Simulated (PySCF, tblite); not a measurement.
**C₃H₉B₃O₂: geometry, infrared bands and NMR shifts**

Wanted: the infrared bands and NMR shifts of C₃H₉B₃O₂ (`BOB(CC=C)OB`), by calculation.

The runs use tblite 0.8.0 and PySCF 2.14.0, with density-fitted response routines of our own; the level of theory stands in each step. All values are computed, except where a source is named. Atoms count from 0, in the outputs and in this text.

### 1 The starting structure

17 atoms, charge 0, multiplicity 1; geometry from: force field or distance geometry start.

Bonds of the start (Å): B0–O1 1.48, O1–B2 1.50, B2–C3 1.59, C3–C4 1.50, C4–C5 1.35, B2–O6 1.48, O6–B7 1.44, B0–H8 1.20, B0–H9 1.16, C3–H10 1.11, C3–H11 1.11, C4–H12 1.07, C5–H13 1.08, C5–H14 1.09, B7–H15 1.21, B7–H16 1.17.

### 2 Relaxing the molecule with GFN2-xTB

Job settings and geometry (Å):

```
{"job": {"kind": "relax", "xc": "GFN2-xTB", "basis": "xTB"}, "charge": 0, "multiplicity": 1}
B     -1.058300     2.419700     0.335300
O     -0.999700     1.780200    -0.992700
B     -0.668500     0.358800    -0.652600
C      0.478100     0.294400     0.451900
C      1.345700    -0.919700     0.288700
C      2.666600    -0.793500     0.060300
O     -1.882400    -0.387100    -0.237800
B     -2.036200    -1.640400    -0.924800
H     -1.525100     1.729700     1.204800
H     -0.616900     3.473800     0.546200
H      0.033900     0.323600     1.473500
H      1.141600     1.174800     0.361600
H      0.908800    -1.892200     0.336300
H      3.322600    -1.638100    -0.071800
H      3.090200     0.206700     0.022100
H     -2.918800    -2.358200    -0.526900
H     -1.288700    -2.120400    -1.684100
```

Command:

```console
> OMP_NUM_THREADS=1 python probes_run.py task.json out
```

One launch serves the whole session: the jobs run in the order shown.

Log:

```text
step      E/eV     max force
  0    -622.46234    5.443
  1    -623.44664    3.475
  2    -623.91096    3.229
  3    -624.15039    1.443
  4    -624.24641    0.741
  5    -624.33278    0.875
  6    -624.40531    1.046
  7    -624.56183    1.354
  8    -624.69215    1.020
  9    -624.81438    1.043
 10    -624.91305    0.980
 11    -625.02815    1.024
 12    -625.12572    0.938
 13    -625.20131    0.630
 14    -625.25306    0.479
 15    -625.28298    0.339
 16    -625.30060    0.342
 17    -625.31528    0.394
 18    -625.33079    0.519
 19    -625.34921    0.326
 20    -625.37388    0.279
 21    -625.38732    0.330
 22    -625.40814    0.368
 23    -625.42312    0.287
 24    -625.43545    0.247
 25    -625.44775    0.269
 26    -625.46121    0.323
 27    -625.47513    0.286
 28    -625.48829    0.275
 29    -625.50214    0.285
 30    -625.51546    0.305
 31    -625.52753    0.219
 32    -625.53395    0.154
 33    -625.53855    0.192
 34    -625.54208    0.153
 35    -625.54643    0.188
 36    -625.55143    0.180
 37    -625.55653    0.143
 38    -625.56098    0.135
 39    -625.56459    0.162
 40    -625.56850    0.181
 41    -625.57311    0.177
 42    -625.57756    0.168
 43    -625.58136    0.199
 44    -625.58511    0.200
 45    -625.58900    0.135
 46    -625.59192    0.112
 47    -625.59357    0.127
 48    -625.59480    0.095
 49    -625.59636    0.104
 50    -625.59854    0.098
 51    -625.60009    0.075
 52    -625.60112    0.068
 53    -625.60209    0.075
 54    -625.60353    0.102
 55    -625.60548    0.132
 56    -625.60773    0.107
 57    -625.60946    0.152
 58    -625.61081    0.134
 59    -625.61191    0.137
 60    -625.61370    0.092
 61    -625.61491    0.081
 62    -625.61594    0.073
 63    -625.61660    0.078
 64    -625.61720    0.063
 65    -625.61772    0.054
 66    -625.61821    0.061
 67    -625.61869    0.063
 68    -625.61922    0.048
 69    -625.61971    0.058
 70    -625.62009    0.041
 71    -625.62036    0.038
 72    -625.62057    0.035
 73    -625.62074    0.034
 74    -625.62090    0.031
 75    -625.62105    0.028
 76    -625.62122    0.032
 77    -625.62141    0.035
 78    -625.62161    0.032
 79    -625.62185    0.036
 80    -625.62209    0.036
 81    -625.62229    0.029
 82    -625.62240    0.026
 83    -625.62246    0.021
 84    -625.62251    0.017
 85    -625.62257    0.018
 86    -625.62264    0.019
 87    -625.62270    0.025
 88    -625.62278    0.024
 89    -625.62287    0.028
 90    -625.62300    0.034
 91    -625.62320    0.052
 92    -625.62349    0.065
 93    -625.62386    0.061
 94    -625.62424    0.047
 95    -625.62455    0.039
 96    -625.62477    0.033
 97    -625.62495    0.042
 98    -625.62511    0.032
 99    -625.62526    0.030
100    -625.62539    0.033
101    -625.62554    0.035
102    -625.62576    0.048
103    -625.62602    0.043
104    -625.62625    0.037
105    -625.62637    0.055
106    -625.62649    0.026
107    -625.62660    0.020
108    -625.62673    0.018
109    -625.62680    0.019
110    -625.62684    0.020
111    -625.62687    0.014
112    -625.62690    0.013
113    -625.62691    0.007
```

Relaxation path: (not every step is listed)

```
step  energy from step 0 (eV)  largest force (eV/Å)
   0                   0.0000                5.4433
   1                  -0.9843                3.4745
   2                  -1.4486                3.2294
   3                  -1.6880                1.4428
   4                  -1.7841                0.7412
   5                  -1.8704                0.8748
   6                  -1.9430                1.0461
   7                  -2.0995                1.3544
   8                  -2.2298                1.0202
  18                  -2.8684                0.5185
  28                  -3.0259                0.2749
  38                  -3.0986                0.1351
  48                  -3.1325                0.0948
  58                  -3.1485                0.1335
  68                  -3.1569                0.0479
  78                  -3.1593                0.0319
  88                  -3.1604                0.0237
  98                  -3.1628                0.0323
 108                  -3.1644                0.0184
 109                  -3.1645                0.0191
 110                  -3.1645                0.0200
 111                  -3.1645                0.0141
 112                  -3.1646                0.0134
 113                  -3.1646                0.0071
```

Close pairs (by a distance rule), those that changed most:

```
  bond  before (Å)  after (Å)  change (Å)
 B0–O1       1.475      1.301      -0.175
 O1–B2       1.499      1.328      -0.171
 B2–O6       1.484      1.326      -0.158
 O6–B7       1.437      1.300      -0.137
 B2–C3       1.593      1.624      +0.030
 C4–C5       1.346      1.320      -0.026
B7–H15       1.205      1.182      -0.023
 B0–H8       1.204      1.182      -0.022
```

The next job starts from the end point, and lists it.

### 3 Infrared spectrum with GFN2-xTB

Job settings and geometry (Å):

```
{"job": {"kind": "ir", "xc": "GFN2-xTB", "basis": "xTB"}, "charge": 0, "multiplicity": 1}
B     -1.629693     2.792266     0.183347
O     -1.104333     1.603046     0.147670
B     -0.607029     0.371934     0.145917
C      0.778229     0.067793     0.936581
C      1.526425    -1.096148     0.373646
C      2.702503    -1.016731    -0.221326
O     -1.249949    -0.598928    -0.487570
B     -1.850452    -1.564700    -1.117556
H     -2.368454     3.079822     1.060340
H     -1.352546     3.577647    -0.654440
H      0.527281    -0.145078     1.979871
H      1.411596     0.955966     0.931609
H      1.024563    -2.051549     0.459298
H      3.198009    -1.882975    -0.624907
H      3.222102    -0.078313    -0.325603
H     -2.648164    -2.224496    -0.547362
H     -1.587086    -1.777525    -2.249425
```

Log:

```text
mode    cm-1     km/mol
  1     -11.9      0.30
  2      57.8      0.18
  3      79.6      0.25
  4      83.4      0.02
  5      86.9      0.06
  6     103.5      0.40
  7     211.8      0.09
  8     291.0      0.02
  9     297.6      0.19
 10     344.0      1.63
 11     398.0      2.15
 12     428.2     16.15
 13     484.1     16.25
 14     580.3      9.79
 15     706.9      1.23
 16     832.1     50.93
 17     887.7     19.68
 18     888.6     41.87
 19     891.6    184.78
 20     950.3     25.69
 21     951.9      2.73
 22     958.4     92.17
 23    1020.7     13.06
 24    1037.9     51.02
 25    1066.9    112.80
 26    1093.5    122.78
 27    1176.3     42.52
 28    1223.0     25.81
 29    1230.0      2.95
 30    1262.3      2.39
 31    1299.1      8.16
 32    1413.6      9.79
 33    1461.9      9.93
 34    1545.8    502.24
 35    1553.4    875.79
 36    1716.6     23.21
 37    2517.9    243.61
 38    2523.2    225.60
 39    2526.8     63.23
 40    2529.5    275.09
 41    2947.3     32.80
 42    2995.2     26.69
 43    3053.0     44.65
 44    3099.3     24.94
 45    3126.1     55.30
```

Which atoms move in the most intense modes:

```
cm⁻¹  km/mol                                 atoms
 892   184.8  H8 21 %, H9 21 %, H15 15 %, H16 15 %
1067   112.8            B2 40 %, H10 17 %, C3 13 %
1094   122.8                     B2 29 %, H10 21 %
1546   502.2             O1 54 %, B0 28 %, B2 11 %
1553   875.8             O6 52 %, B7 25 %, B2 18 %
2518   243.6                     H8 66 %, H15 19 %
2523   225.6                     H15 60 %, H8 25 %
2530   275.1                     H9 53 %, H16 38 %
```

### 4 NMR shieldings: PBE0/pcSseg-1

Settings changed since step 3:

```diff
@@ -1,2 +1,2 @@
-{"job": {"kind": "ir", "xc": "GFN2-xTB", "basis": "xTB"}, "charge": 0, "multiplicity": 1}
+{"job": {"kind": "nmr", "xc": "PBE0", "basis": "pcSseg-1"}, "charge": 0, "multiplicity": 1}
 B     -1.629693     2.792266     0.183347
```

Level: GIAO PBE0/pcSseg-1 NMR shielding, non-relativistic, gas phase.

Log:

```text
coarse grid: 14272 points
cycle   1  E = -344.2041483931  dE =  1.050e+00  |g| = 8.323e-01  |ddm| = 3.489e+00
cycle   2  E = -344.0556497199  dE =  1.485e-01  |g| = 1.233e+00  |ddm| = 1.286e+00
cycle   3  E = -344.3303926621  dE = -2.747e-01  |g| = 1.162e-01  |ddm| = 8.694e-01
cycle   4  E = -344.3332296652  dE = -2.837e-03  |g| = 3.486e-02  |ddm| = 1.093e-01
cycle   5  E = -344.3335289866  dE = -2.993e-04  |g| = 6.021e-03  |ddm| = 3.037e-02
cycle   6  E = -344.3335349641  dE = -5.978e-06  |g| = 3.807e-03  |ddm| = 7.401e-03
cycle   7  E = -344.3335386192  dE = -3.655e-06  |g| = 6.058e-04  |ddm| = 3.151e-03
final grid: 138016 points
cycle   8  E = -344.4020761423  dE = -6.084e-05  |g| = 1.257e-02  |ddm| = 2.821e-02
cycle   9  E = -344.4020473537  dE =  2.879e-05  |g| = 1.814e-02  |ddm| = 1.735e-02
cycle  10  E = -344.4021068335  dE = -5.948e-05  |g| = 1.414e-03  |ddm| = 1.078e-02
cycle  11  E = -344.4021073177  dE = -4.842e-07  |g| = 2.805e-04  |ddm| = 1.382e-03
cycle  12  E = -344.4021073338  dE = -1.615e-08  |g| = 1.073e-04  |ddm| = 2.765e-04
cycle  13  E = -344.4021073358  dE = -1.978e-09  |g| = 5.645e-05  |ddm| = 1.201e-04
cycle  14  E = -344.4021073366  dE = -7.587e-10  |g| = 6.148e-06  |ddm| = 4.254e-05
converged SCF energy = -344.4021073366

GIAO shielding tensors (ppm)
atom      isotropic    diamagn.    paramagn.     s11        s22        s33       span
  0 B       59.021     194.525    -135.504      9.266     57.732    110.065    100.799
  1 O       62.402     389.923    -327.521    -49.651     25.076    211.781    261.432
  2 B       79.652     199.303    -119.651     57.574     82.090     99.292     41.718
  3 C      158.017     253.270     -95.253    142.485    152.055    179.511     37.026
  4 C       43.138     257.012    -213.874    -79.430     47.522    161.321    240.751
  5 C       66.148     253.359    -187.211    -45.238     87.440    156.241    201.479
  6 O       63.901     390.362    -326.460    -59.187     41.493    209.398    268.585
  7 B       58.982     195.815    -136.833      8.511     58.096    110.339    101.828
  8 H       26.281      29.567      -3.286     25.532     26.207     27.102      1.569
  9 H       26.280      30.216      -3.936     25.558     26.243     27.040      1.482
 10 H       29.530      30.840      -1.310     26.170     27.885     34.535      8.365
 11 H       29.822      33.258      -3.436     26.343     30.020     33.102      6.759
 12 H       25.556      32.267      -6.711     23.616     24.584     28.469      4.852
 13 H       26.442      29.044      -2.602     23.461     25.442     30.422      6.961
 14 H       26.361      31.498      -5.137     23.171     25.652     30.260      7.088
 15 H       26.263      30.083      -3.821     25.587     26.058     27.143      1.556
 16 H       26.269      30.831      -4.562     25.580     26.038     27.189      1.609
```

Wall time 42 s (1 thread of Arm Neoverse N1, shared host); peak memory 0.82 GiB.

Shifts follow as δ = σ(reference) − σ, with reference shieldings (ppm) from runs at the same level and on the same kind of geometry: 1H TMS 31.72, 13C TMS 186.9, 17O H2O 336.1, 11B BF3·OEt2 100.1. The references are single molecules in the gas phase, so shifts against H2O, NH3, PH3, H3PO4 or CFCl3 are not on the usual liquid scales and can be off by tens of ppm. Atoms listed in one row are averaged.

```
           atoms                                 environment  σ (ppm)  δ (ppm)  δ scaled to CDCl3
              C4                                   alkene CH     43.1    143.8              138.4
              C5                        terminal =CH2 carbon     66.1    120.8              116.0
              C3                 allylic sp3 CH2 bonded to B    158.0     28.9               26.3
             H12                    hydrogen on an alkene CH    25.56     6.16               5.91
H8, H9, H15, H16             hydrogen on a boron bonded to O    26.27     5.44                  –
             H14          hydrogen on a terminal =CH2 carbon    26.36     5.36               5.15
             H13          hydrogen on a terminal =CH2 carbon    26.44     5.28               5.08
        H10, H11  hydrogen on an allylic sp3 CH2 bonded to B    29.68     2.04               2.03
          B0, B7                      boron bonded to O, 2 H     59.0     41.1                  –
              B2                      boron bonded to C, 2 O     79.7     20.4                  –
          O1, O6                        oxygen bonded to 2 B     63.2    272.9                  –
```

The scaled column applies a straight-line fit of computed shieldings to shifts measured in CDCl3 (root-mean-square error 0.16 ppm for H, 1.9 ppm for C).

The run also stored atomic charges by several schemes (e):

```
 atoms  Mulliken    IAO  Hirshfeld  ESP fit
B0, B7      0.24   0.17       0.19     0.40
O1, O6     -0.35  -0.34      -0.17    -0.27
    B2      0.65   0.53       0.30     0.44
    C3     -0.41  -0.43      -0.14    -0.32
    C4     -0.26  -0.12      -0.04     0.01
    C5     -0.15  -0.33      -0.11    -0.56
```

Mayer bond orders: B0–O1 1.23, O1–B2 1.08, B2–C3 0.94, C3–C4 1.04, C4–C5 1.99, B2–O6 1.08, O6–B7 1.22.

### 5 Summary of results

| quantity | value |
| --- | --- |
| strongest single infrared mode (GFN2-xTB) | 1553 cm⁻¹, 876 km/mol |
| zero-point energy (GFN2-xTB) | 77.1 kcal/mol |
| 13C shifts against TMS (PBE0/pcSseg-1) | 143.8, 120.8, 28.9 ppm |
| 1H shifts against TMS (PBE0/pcSseg-1, means over atoms taken as alike) | 6.16, 5.44, 5.36, 5.28, 2.04 ppm |
| 11B shifts against BF3·OEt2 (PBE0/pcSseg-1, means over atoms taken as alike) | 41.1, 20.4 ppm |
| 17O shifts against H2O (PBE0/pcSseg-1, means over atoms taken as alike) | 272.9 ppm |

**Reading.** The optimisation took 113 steps and gained 3.165 eV; among the close pairs (by a distance rule), B0–O1 changed most, from 1.475 to 1.301 Å. The lowest mode is slightly imaginary (12i cm⁻¹), a soft motion within the noise of the Hessian, so the minimum is not strictly shown. The strongest single mode, at 1553 cm⁻¹, moves mainly O6. Unscaled tight-binding wavenumbers are off by several per cent, some by more. Its intensities can rank the bands wrongly. The most deshielded carbon is C4 (alkene CH), at 143.8 ppm: an sp2 carbon of a C=C bond. H12 (hydrogen on an alkene CH) lies farthest downfield among hydrogen, at 6.16 ppm; a vinylic proton, deshielded by the sp2 carbon and the C=C anisotropy. At PBE0/pcSseg-1: The widest tensor belongs to O1, O6: span 265 ppm, with a paramagnetic part of -327 ppm.
